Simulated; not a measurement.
# Ru2Rh: what a guessed cell relaxes into, part 2 of 2

The task: take a trial cell of Ru2Rh to zero force and stress.

DFT PBE, scalar-relativistic, plane waves, PAW.

### Step 5. Relaxation on the finer mesh

The end of the coarse run is made exact in the group found at a tolerance of 0.06 Å and reduced to its primitive cell.

Input file input.yaml:

```yaml
crystal:
  lattice:
    - [4.3754603493, 0.0, 0.0]
    - [0.0, 4.3754603493, 0.0]
    - [0.0, 0.0, 2.6637007017]
  atoms:
    - { symbol: Ru, position: [0.0, 0.5, 0.5] }
    - { symbol: Ru, position: [0.5, 0.0, 0.5] }
    - { symbol: Rh, position: [0.0, 0.0, 0.0] }
basis:
  ecutwfc: 420
kpoints:
  mp_grid: { grid: [10, 10, 18] }
hamiltonian:
  xc: pbe
scf:
  occupations: { method: gaussian, width: 0.1 }
output:
  forces: true
  stress: true
  eigenvalues: true
  write_density: true
  write_potential: true
  elf: true
  volumetric_format: npy
relax:
  adjacent_minimum: "off"
  f_tol: 0.01
  max_steps: 80
  cell: { stress_tol: 0.05 }
```

On the command line:

```console
$ dft run input.yaml --threads 1 --pin off --max-ram 2560MiB --backend cpu --events-out ev --progress --plain --runs-dir out
```

The log of the run:

```text
Warning: RAYON_NUM_THREADS=1 ignored (pool sized by the plan → 1); use --threads N
Engine: dft, x86_64-unknown-linux-gnu
Pseudopotentials: kind: paw
Pseudopotential: Ru, paw, valence charge 16, recommended cutoff 420 eV (normal), Ru.paw
Pseudopotential: Rh, paw, valence charge 17, recommended cutoff 420 eV (normal), Rh.paw
Functional definition: PBE
  parameter kappa = 0.804
  parameter beta = 0.06672455060314922
  exchange = pbe_x(kappa = kappa, mu = beta*pi^2/3)
  correlation = pbe_c(beta = beta)
Crystal: 3 atoms, lattice volume = 50.996 Å³
Basis set: ecut = 420 eV, 1041 PW (Γ), exchange–correlation on 60×60×36 points (8 copies of the dense FFT grid, shifted against one another)
Bands: 30, of which v1, the nominal top of the filled ones, is band 25 counted from 1 (24 counted from 0)
Symmetry: 16 space group operations
Space group: P4/mmm (ITA 123), of the structure as read, at distance tolerance 3.7e-5 Å
k-points: 210 of 1800
Non-local potential: Ru, projectors of the file, l = 0: 3, l = 1: 2, l = 2: 2, l = 3: 1
Non-local potential: Rh, projectors of the file, l = 0: 3, l = 1: 2, l = 2: 2, l = 3: 1
PAW form: soft (Blöchl's): semilocal exchange-correlation on the pseudo side does not see the compensation charge
PAW one-centre angular grid: Ru, 590 points (default); XC on 64 Gauss nodes
PAW one-centre angular grid: Rh, 590 points (default); XC on 64 Gauss nodes
Initial density: superposition of atomic densities (neutral atoms: chi_scale 0, normalization atom), corrected by the library's trained network
Initial wavefunctions: pseudopotential atomic-orbital guess
Functional: x = pbe(κ = 0.804, μ = 0.2195149727645171), c = pbe(β = 0.06672455060314922)
SCF iter   1: F=—  HF=-18157.193418 eV  |F-HF|=—  |Δ(HF+E_count)|=         —  Δρ=1.57e-2  dr2=1.64e-1  ethr=1.77e-3  ⟨swp⟩=5.7  Hψ=23660  notcnv=0
preconditioner: auto → LDOS  [metal: Δε(μ)=0.003 eV  Ē_g=4.946 eV  σ=0.100 eV  W_gap=0.02  n_scr=10 (ndim 8)  ℏωp=26.0 eV  f_vac=0.022  D(μ)=5.92/eV (n_scr^D=78)  β→1.0]
SCF iter   2: F=—  HF=-18157.181628 eV  |F-HF|=—  |Δ(HF+E_count)|=   1.18e-2  Δρ=5.37e-3  dr2=1.14e-2  ethr=3.35e-4  ⟨swp⟩=1.0  Hψ=7985  notcnv=0  defer=1
SCF iter   3: F=—  HF=-18157.182080 eV  |F-HF|=—  |Δ(HF+E_count)|=   4.52e-4  Δρ=3.84e-3  dr2=5.74e-3  ethr=2.33e-5  ⟨swp⟩=2.0  Hψ=10591  notcnv=0  defer=1
SCF iter   4: F=—  HF=-18157.181056 eV  |F-HF|=—  |Δ(HF+E_count)|=   1.02e-3  Δρ=5.26e-4  dr2=6.03e-5  ethr=1.17e-5  ⟨swp⟩=2.5  Hψ=10779  notcnv=0  defer=1
SCF iter   5: F=—  HF=-18157.181097 eV  |F-HF|=—  |Δ(HF+E_count)|=   4.11e-5  Δρ=1.91e-4  dr2=8.38e-6  ethr=1.23e-7  ⟨swp⟩=2.1  Hψ=10662  notcnv=0  defer=1
SCF iter   6: F=—  HF=-18157.181095 eV  |F-HF|=—  |Δ(HF+E_count)|=   2.07e-6  Δρ=2.49e-5  dr2=1.25e-7  ethr=1.71e-8  ⟨swp⟩=2.6  Hψ=11546  notcnv=0  defer=1
SCF iter   7: F=-18157.181095 eV  HF=-18157.181095 eV  |F-HF|=8.31e-9  |Δ(HF+E_count)|=   1.51e-7  Δρ=8.24e-6  dr2=2.87e-8  ethr=2.04e-10  ⟨swp⟩=10.9  Hψ=44228  notcnv=0
SCF 1 converged in 7 iterations: F = -18157.181095 eV  dr2 = 2.87e-8
relax step   1: F+E_penalty+E_count = -18157.18109504 eV  Δ(F+E_penalty+E_count) = +0.000e0 eV  max|allowed force component| = 2.840e-29 eV/Å  Δτ_max = 0.0000 Å  P = -0.320 GPa  Ω = 50.996 Å³  (7 SCF iters, dr2 threshold 1.00e-7 eV, accepted)
Crystal: 3 atoms, lattice volume = 51.043 Å³
Basis set: ecut = 420 eV, 1009 PW (Γ), exchange–correlation on 60×60×36 points (8 copies of the dense FFT grid, shifted against one another)
Initial density: handed on by an earlier stage of this run
Initial wavefunctions: those handed on with the density
iter 1 solved again at ethr=1.57e-5 eV; its pass at ethr=3.10e-3 eV (dr2=7.70e-3 eV) is discarded
SCF iter   1: F=—  HF=-18157.190886 eV  |F-HF|=—  |Δ(HF+E_count)|=         —  Δρ=4.00e-3  dr2=8.03e-3  ethr=1.57e-5  ⟨swp⟩=2.0  Hψ=32057  notcnv=0
preconditioner: auto → LDOS  [metal: Δε(μ)=0.005 eV  Ē_g=4.956 eV  σ=0.100 eV  W_gap=0.03  n_scr=10 (ndim 8)  ℏωp=26.0 eV  f_vac=0.024  D(μ)=5.45/eV (n_scr^D=70)  β→1.0]
SCF iter   2: F=—  HF=-18157.190328 eV  |F-HF|=—  |Δ(HF+E_count)|=   5.57e-4  Δρ=2.18e-3  dr2=9.17e-4  ethr=1.57e-5  ⟨swp⟩=1.2  Hψ=6877  notcnv=0
SCF iter   3: F=—  HF=-18157.190130 eV  |F-HF|=—  |Δ(HF+E_count)|=   1.98e-4  Δρ=8.57e-4  dr2=3.46e-4  ethr=1.87e-6  ⟨swp⟩=2.2  Hψ=10509  notcnv=0
SCF iter   4: F=—  HF=-18157.190097 eV  |F-HF|=—  |Δ(HF+E_count)|=   3.28e-5  Δρ=3.63e-4  dr2=6.44e-5  ethr=7.06e-7  ⟨swp⟩=1.0  Hψ=6300  notcnv=0
SCF iter   5: F=—  HF=-18157.190120 eV  |F-HF|=—  |Δ(HF+E_count)|=   2.26e-5  Δρ=7.47e-5  dr2=3.44e-6  ethr=1.31e-7  ⟨swp⟩=1.0  Hψ=6300  notcnv=0
SCF iter   6: F=-18157.190119 eV  HF=-18157.190119 eV  |F-HF|=1.53e-8  |Δ(HF+E_count)|=   3.12e-7  Δρ=8.69e-6  dr2=3.17e-8  ethr=6.12e-10  ⟨swp⟩=8.1  Hψ=44612  notcnv=0
SCF 2 converged in 6 iterations: F = -18157.190119 eV  dr2 = 3.17e-8
relax step   2: F+E_penalty+E_count = -18157.19011943 eV  Δ(F+E_penalty+E_count) = -9.024e-3 eV  max|allowed force component| = 1.599e-28 eV/Å  Δτ_max = 0.0000 Å  P = +0.255 GPa  Ω = 51.043 Å³  energy of the carried Pulay correction = -1.246e-5 eV  (6 SCF iters, dr2 threshold 3.00e-7 eV, accepted)
Crystal: 3 atoms, lattice volume = 51.166 Å³
Basis set: ecut = 420 eV, 1025 PW (Γ), exchange–correlation on 60×60×36 points (8 copies of the dense FFT grid, shifted against one another)
iter 1 solved again at ethr=2.20e-8 eV; its pass at ethr=3.10e-3 eV (dr2=1.08e-5 eV) is discarded
SCF iter   1: F=—  HF=-18157.190046 eV  |F-HF|=—  |Δ(HF+E_count)|=         —  Δρ=1.83e-4  dr2=1.62e-5  ethr=2.20e-8  ⟨swp⟩=3.3  Hψ=32819  notcnv=0
preconditioner: auto → LDOS  [metal: Δε(μ)=0.000 eV  Ē_g=4.936 eV  σ=0.100 eV  W_gap=0.00  n_scr=10 (ndim 8)  ℏωp=26.0 eV  f_vac=0.024  D(μ)=5.50/eV (n_scr^D=70)  β→1.0]
SCF iter   2: F=—  HF=-18157.190069 eV  |F-HF|=—  |Δ(HF+E_count)|=   2.30e-5  Δρ=1.29e-4  dr2=6.08e-6  ethr=2.20e-8  ⟨swp⟩=2.0  Hψ=11460  notcnv=0
SCF iter   3: F=—  HF=-18157.190068 eV  |F-HF|=—  |Δ(HF+E_count)|=   1.51e-6  Δρ=3.21e-5  dr2=4.05e-7  ethr=1.24e-8  ⟨swp⟩=2.0  Hψ=11181  notcnv=0
SCF iter   4: F=-18157.190068 eV  HF=-18157.190068 eV  |F-HF|=1.32e-8  |Δ(HF+E_count)|=   7.19e-8  Δρ=6.78e-6  dr2=2.16e-8  ethr=5.79e-10  ⟨swp⟩=8.8  Hψ=39984  notcnv=0
SCF 3 converged in 4 iterations: F = -18157.190068 eV  dr2 = 2.16e-8
relax step   3: F+E_penalty+E_count = -18157.19006771 eV  Δ(F+E_penalty+E_count) = +5.172e-5 eV  max|allowed force component| = 1.089e-28 eV/Å  Δτ_max = 0.0000 Å  P = -0.238 GPa  Ω = 51.166 Å³  energy of the carried Pulay correction = -7.101e-5 eV  (4 SCF iters, dr2 threshold 2.84e-7 eV, accepted)
Crystal: 3 atoms, lattice volume = 51.104 Å³
iter 1 solved again at ethr=9.64e-9 eV; its pass at ethr=3.10e-3 eV (dr2=4.72e-6 eV) is discarded
SCF iter   1: F=—  HF=-18157.190116 eV  |F-HF|=—  |Δ(HF+E_count)|=         —  Δρ=1.02e-4  dr2=5.72e-6  ethr=9.64e-9  ⟨swp⟩=3.2  Hψ=31510  notcnv=0
preconditioner: auto → LDOS  [metal: Δε(μ)=0.001 eV  Ē_g=4.943 eV  σ=0.100 eV  W_gap=0.01  n_scr=10 (ndim 8)  ℏωp=26.0 eV  f_vac=0.024  D(μ)=5.49/eV (n_scr^D=70)  β→1.0]
SCF iter   2: F=—  HF=-18157.190142 eV  |F-HF|=—  |Δ(HF+E_count)|=   2.58e-5  Δρ=6.55e-5  dr2=1.52e-6  ethr=9.64e-9  ⟨swp⟩=2.2  Hψ=10774  notcnv=0
SCF iter   3: F=-18157.190142 eV  HF=-18157.190142 eV  |F-HF|=1.21e-7  |Δ(HF+E_count)|=   3.54e-7  Δρ=1.87e-5  dr2=1.58e-7  ethr=3.54e-10  ⟨swp⟩=7.5  Hψ=46170  notcnv=0
SCF 4 converged in 3 iterations: F = -18157.190142 eV  dr2 = 1.58e-7
relax step   4: F+E_penalty+E_count = -18157.19014157 eV  Δ(F+E_penalty+E_count) = -7.386e-5 eV  max|allowed force component| = 8.415e-30 eV/Å  Δτ_max = 0.0000 Å  P = +0.000 GPa  Ω = 51.104 Å³  energy of the carried Pulay correction = -4.179e-5 eV  (3 SCF iters, dr2 threshold 1.74e-7 eV, accepted)
Initial wavefunctions: pseudopotential atomic-orbital guess (no wavefunctions were taken with the density)
iter 1 solved again at ethr=1.28e-7 eV; its pass at ethr=3.10e-3 eV (dr2=6.26e-5 eV) is discarded
SCF iter   1: F=—  HF=-18157.190112 eV  |F-HF|=—  |Δ(HF+E_count)|=         —  Δρ=8.97e-5  dr2=3.91e-7  ethr=1.28e-7  ⟨swp⟩=4.0  Hψ=42500  notcnv=0
SCF iter   2: F=—  HF=-18157.190159 eV  |F-HF|=—  |Δ(HF+E_count)|=   4.75e-5  Δρ=2.90e-5  dr2=2.08e-7  ethr=7.98e-10  ⟨swp⟩=2.1  Hψ=11483  notcnv=0
SCF iter   3: F=—  HF=-18157.190159 eV  |F-HF|=—  |Δ(HF+E_count)|=   1.67e-7  Δρ=7.70e-6  dr2=7.70e-9  ethr=4.24e-10  ⟨swp⟩=2.1  Hψ=10730  notcnv=0
SCF iter   4: F=—  HF=-18157.190159 eV  |F-HF|=—  |Δ(HF+E_count)|=   1.02e-7  Δρ=1.50e-6  dr2=1.06e-9  ethr=1.57e-11  ⟨swp⟩=2.4  Hψ=11266  notcnv=0
SCF iter   5: F=—  HF=-18157.190159 eV  |F-HF|=—  |Δ(HF+E_count)|=   1.13e-9  Δρ=4.58e-7  dr2=1.06e-10  ethr=2.16e-12  ⟨swp⟩=1.5  Hψ=7246  notcnv=0
SCF iter   6: F=-18157.190159 eV  HF=-18157.190159 eV  |F-HF|=0.00e0  |Δ(HF+E_count)|=  6.55e-11  Δρ=1.27e-7  dr2=8.02e-12  ethr=1.00e-12  ⟨swp⟩=6.2  Hψ=29346  notcnv=0
SCF 5 converged in 6 iterations: F = -18157.190159 eV  dr2 = 8.02e-12
relax step   5: F+E_penalty+E_count = -18157.19015929 eV  Δ(F+E_penalty+E_count) = -1.771e-5 eV  max|allowed force component| = 8.020e-30 eV/Å  Δτ_max = 0.0000 Å  P = -0.000 GPa  Ω = 51.104 Å³  stress off target by 2.73e-3 GPa  SCF on the basis re-selected at this cell (its energy is not comparable with the rows above)  (6 SCF iters)
basis re-selected at this cell: Δ(F+E_penalty+E_count) = -1.771e-5 eV, ΔP = -0.000 GPa vs the last step (what re-selecting the basis moved, of the pressure what is left beyond the Pulay correction that the steps carried, after the strain that the cell walked since its last selection, with what the two solves' SCF thresholds leave and, on support functions, any second-order correction that the steps lacked; it is no measure of the basis error at this ecutwfc). This SCF's stress stands 2.73e-3 GPa from its target on what of the cell is left free (relax.cell.stress_tol is 5.00e-2 GPa) and its largest allowed force component is 8.02e-30 eV/Å (relax.f_tol is 1.00e-2 eV/Å): within both
SCF converged after 6 iterations
Free energy (F): -18157.190159 eV
Harris-Foulkes:  -18157.190159 eV  (|F-HF|=0.00e0)
Internal energy: -18157.162706 eV  (E = F + TS)
E sigma→0 (E₀):  -18157.176432 eV
Entropy (-TS):   -0.027454 eV (-9.151 meV/atom)
Fermi energy:    17.499667 eV
--- Per-component energies (eV) ---
  E_band       = -454.234997
  E_kinetic    = 1599.083673
  E_local      = -5646.172601  (includes V_loc(G=0)·N_el)
  E_nonlocal   = 1044.092064
  E_hartree    = 2008.643151
  E_xc         = -599.659261
  E_vxc        = -752.432131  (∫ρ·V_xc dr)
  E_paw        = -10509.483993  (= ΣΔE_a)
  E_vpaw       = -716.092927  (= ΣTr[D̂ρ^β])
  E_aug_tail   = 0.000525  (compensation charges beyond the density's cutoff)
  E_ewald      = -6053.666264
  E_smearing   = -0.027454  (= −TS)
  E_closure    = 0.000000  (closes the sum)
  Σ components = -18157.190159   (vs F -18157.190159, Δ=0.00e0)
--- Forces (eV/Å), atoms counted from 1 ---
  atom   1  Ru     0.00000000    -0.00000000     0.00000000
  atom   2  Ru     0.00000000     0.00000000     0.00000000
  atom   3  Rh    -0.00000000    -0.00000000     0.00000000
  max |Σ_I F_I| component: 1.38e-29 eV/Å
--- Stress (GPa, compression-positive) ---
       -0.001589       0.000000       0.000000
        0.000000      -0.001589       0.000000
        0.000000       0.000000       0.002728
  P = ⅓ Tr σ = -0.0001 GPa (-0.001 kbar)
--- Band table (eV; the first three rows and the last of 210) ---
  k-point 0: bands = ["-61.5237", "-55.1470", "-55.1328", "-29.4607", "-29.4607", "-29.2222", "-25.1899", "-25.1899", "-24.9571", "-24.9571", "-24.8239", "-24.8171", "10.2557", "11.4619", "11.9941", "12.2342", "14.2206", "14.5420", "14.5420", "14.8760", "15.7316", "17.7766", "17.9395", "18.0428", "18.0428", "18.5502", "19.3059", "19.3059", "19.4975", "19.4975"]
  k-point 1: bands = ["-61.5221", "-55.1448", "-55.1306", "-29.4577", "-29.4577", "-29.2373", "-25.1899", "-25.1899", "-24.9550", "-24.9550", "-24.8452", "-24.8378", "10.3510", "11.5610", "12.0788", "12.2751", "14.2647", "14.4907", "14.4907", "14.9481", "15.7949", "17.7401", "17.8045", "17.8045", "17.9475", "18.5357", "18.6347", "18.6347", "20.3094", "20.3094"]
  k-point 2: bands = ["-61.5175", "-55.1385", "-55.1241", "-29.4489", "-29.4489", "-29.2806", "-25.1899", "-25.1899", "-24.9491", "-24.9491", "-24.9061", "-24.8972", "10.6292", "11.8491", "12.3192", "12.3970", "14.3475", "14.3475", "14.3919", "15.1683", "15.9892", "17.1867", "17.1867", "17.6304", "17.9707", "18.0421", "18.0421", "18.4916", "21.2723", "21.2723"]
  k-point 209: bands = ["-61.4708", "-55.0658", "-55.0658", "-29.7530", "-29.3819", "-29.3819", "-25.4565", "-25.4565", "-25.1793", "-25.1120", "-24.9584", "-24.8390", "11.3512", "11.3512", "11.8594", "12.0637", "12.6068", "15.8823", "16.1498", "16.1498", "17.0269", "18.5090", "18.5375", "18.5375", "19.6641", "19.6869", "19.6869", "19.8302", "20.9170", "20.9170"]
--- Relaxed structure (4 steps of the walk, 4 accepted, 1 SCFs on fresh bases) ---
  F+E_penalty+E_count = -18157.19015929 eV   max|allowed force component| = 8.020e-30 eV/Å   (the final SCF, on the basis selected at the relaxed cell)
  cell:  # Å, volume = 51.1043 Å³
    - [4.409084214447245, 4.4027933918457375e-34, 0.0]
    - [4.4027933918457375e-34, 4.409084214447245, 0.0]
    - [0.0, 0.0, 2.628817071070519]
  atoms:
    - { symbol: Ru, position: [3.040471250490117e-35, 0.5, 0.5] }
    - { symbol: Ru, position: [0.5, 2.149249234559462e-36, 0.5] }
    - { symbol: Rh, position: [-1.5417281175906537e-35, -3.6107387140598955e-36, 0.0] }
```

It took 2.3 min on 1 thread of AMD EPYC (Zen 3), shared host; peak memory 0.55 GiB.

Step by step:

| step | energy from step 1 (eV/cell) | largest force component (eV/Å) | pressure (GPa) | volume (Å³) |
| --- | --- | --- | --- | --- |
| 1 | 0.0000 | 0.0000 | -0.32 | 51.00 |
| 2 | -0.0090 | 0.0000 | 0.25 | 51.04 |
| 3 | -0.0090 | 0.0000 | -0.24 | 51.17 |
| 4 | -0.0090 | 0.0000 | 0.00 | 51.10 |
| 5 | -0.0091 | 0.0000 | 0.00 | 51.10 |

Step 1 is the start. Step 5 repeats the geometry before it on a plane-wave basis chosen anew for that cell, so its energy need not be comparable with the rows above.

|  | before | after | change |
| --- | --- | --- | --- |
| a (Å) | 4.375 | 4.409 | +0.8 % |
| b (Å) | 4.375 | 4.409 | +0.8 % |
| c (Å) | 2.664 | 2.629 | -1.3 % |
| volume (Å³/atom) | 17.00 | 17.03 | +0.2 % |
| shortest distance (Å) | 2.561 | 2.567 | +0.2 % |
| space group (0.01 Å) | P4/mmm | P4/mmm | same |

The run keeps the 16 symmetry operations of the start, so it could not have lowered the symmetry.

Density in a lattice plane of the grid's cell (edges 4.41 and 2.63 Å, at 0.000 of the third edge), which holds Ru and Rh.

Ten even steps from ' ' (0.35 e/Å³) to '@' (15.11 e/Å³):
```
%%##++--..                              ..--++##
++==--..                                  ..--==
::::..              ..::::::..              ..::
                  ..--======--..                
                ..--==++**++==--..              
                ..--++******++--..              
                ..--==++**++==--..              
                  ..--======--..                
::::..              ..::::::..              ..::
++==--..                                  ..--==
%%##++--..                              ..--++##
@@%%**--..                              ..--**%%
```
Columns run along the first of these edges and rows up along the second, over one cell in 24 and 12 even steps from the bottom left corner. Atoms in the plane (fractional): Ru at (0.50, 0.50), Rh at (1.00, 0.00).

ELF in the same plane.

Ten even steps from ' ' (0.20) to '@' (0.77):
```
@@@@@@##==..............................==##@@@@
@@@@%%++--......  ..::------::..  ......--++%%@@
****++--..........--++**##**++--..........--++**
::::..    ......--**##########**--......    ..::
        ....  ::++####++--++####++::  ....      
............  --**%%**::  ::**%%**--  ..........
        ....  ::++####++--++####++::  ....      
::::..    ......--**##########**--......    ..::
****++--..........--++**##**++--..........--++**
@@@@%%++--......  ..::------::..  ......--++%%@@
@@@@@@##==..............................==##@@@@
@@@@@@%%++::..........................::++%%@@@@
```
Columns run along the first of these edges and rows up along the second, over one cell in 24 and 12 even steps from the bottom left corner. Atoms in the plane (fractional): Ru at (0.50, 0.50), Rh at (1.00, 0.00).

Both are smooth fields of the valence electrons: close to the nuclei they are not physical.

### Step 6. Changing settings: xc_grid 3

Input file input.yaml:

```yaml
crystal:
  lattice:
    - [4.4090842144, 0.0, 0.0]
    - [0.0, 4.4090842144, 0.0]
    - [0.0, 0.0, 2.6288170711]
  atoms:
    - { symbol: Ru, position: [0.0, 0.5, 0.5] }
    - { symbol: Ru, position: [0.5, 0.0, 0.5] }
    - { symbol: Rh, position: [0.0, 0.0, 0.0] }
basis:
  ecutwfc: 420
  xc_grid: 3
kpoints:
  mp_grid: { grid: [10, 10, 18] }
hamiltonian:
  xc: pbe
scf:
  occupations: { method: gaussian, width: 0.1 }
output:
  forces: true
  eigenvalues: true
  stress: true
```

On the command line:

```console
$ dft run input.yaml --threads 1 --pin off --max-ram 2560MiB --backend cpu --events-out ev --progress --plain --runs-dir out
```

The log of the run (excerpt; [...] marks lines left out):

```text
Warning: RAYON_NUM_THREADS=1 ignored (pool sized by the plan → 1); use --threads N
[...]
[... 4 set-up lines as earlier in the session ...]
[...]
Crystal: 3 atoms, lattice volume = 51.104 Å³
Basis set: ecut = 420 eV, 1009 PW (Γ), exchange–correlation on 90×90×54 points (27 copies of the dense FFT grid, shifted against one another)
Bands: 30, of which v1, the nominal top of the filled ones, is band 25 counted from 1 (24 counted from 0)
[... 2 set-up lines as earlier in the session ...]
k-points: 210 of 1800
[...]
SCF iter   1: F=—  HF=-18157.205344 eV  |F-HF|=—  |Δ(HF+E_count)|=         —  Δρ=1.67e-2  dr2=1.92e-1  ethr=1.77e-3  ⟨swp⟩=5.7  Hψ=23537  notcnv=0
[...]
SCF iter   6: F=-18157.190160 eV  HF=-18157.190160 eV  |F-HF|=6.64e-8  |Δ(HF+E_count)|=   9.54e-7  Δρ=1.94e-5  dr2=7.97e-8  ethr=2.04e-10  ⟨swp⟩=6.0  Hψ=33233  notcnv=0
[...]
SCF converged after 6 iterations
Free energy (F): -18157.190160 eV
[...]
E sigma→0 (E₀):  -18157.176433 eV
Entropy (-TS):   -0.027454 eV (-9.151 meV/atom)
Fermi energy:    17.499705 eV
[...]
--- Forces (eV/Å), atoms counted from 1 ---
  atom   1  Ru    -0.00000000     0.00000000     0.00000000
  atom   2  Ru     0.00000000     0.00000000     0.00000000
  atom   3  Rh     0.00000000     0.00000000     0.00000000
[...]
--- Stress (GPa, compression-positive) ---
       -0.001588       0.000000       0.000000
        0.000000      -0.001588       0.000000
        0.000000       0.000000       0.002652
  P = ⅓ Tr σ = -0.0002 GPa (-0.002 kbar)
--- Band table (eV; the first three rows and the last of 210) ---
[...]
```

It took 22 s on 1 thread of AMD EPYC (Zen 3), shared host; peak memory 0.54 GiB.

| run | ending | energy change | pressure (GPa) | gap (eV) | force (eV/Å) | cycles | time |
| --- | --- | --- | --- | --- | --- | --- | --- |
| step 5 | converged | 0 | 0.0 | 0.00 | 0.00 | - | 2.3 min |
| variant | converged | 0.0 meV/atom | 0.0 | 0.00 | 0.00 | 6 | 22 s |

Changing the numerical grids hardly moves the energy: 0.0 meV/atom.

### Step 7. Outcome

What follows sums up all 2 parts. Changes of volume or cell count from the first structure of part 1.

| quantity | value |
| --- | --- |
| symmetry at the end (tolerance 0.05 Å) | space group P4/mmm (No. 123) |
| conventional cell | a = 4.409 Å, b = 4.409 Å, c = 2.629 Å, α = 90.00°, β = 90.00°, γ = 90.00° |
| volume | 17.03 Å³/atom |
| energy over the elements | +1.03 eV/atom |
| gap on the mesh | none (metal) |

**Reading.** The space group P4/mmm (No. 123) is kept, and the volume per atom grows by 38.1 % from the first guess. The formation energy is positive, so the separate elements lie lower. No finished test with a distortion of lower symmetry is shown, so the end may be a saddle point. Other magnetic orders were not searched.
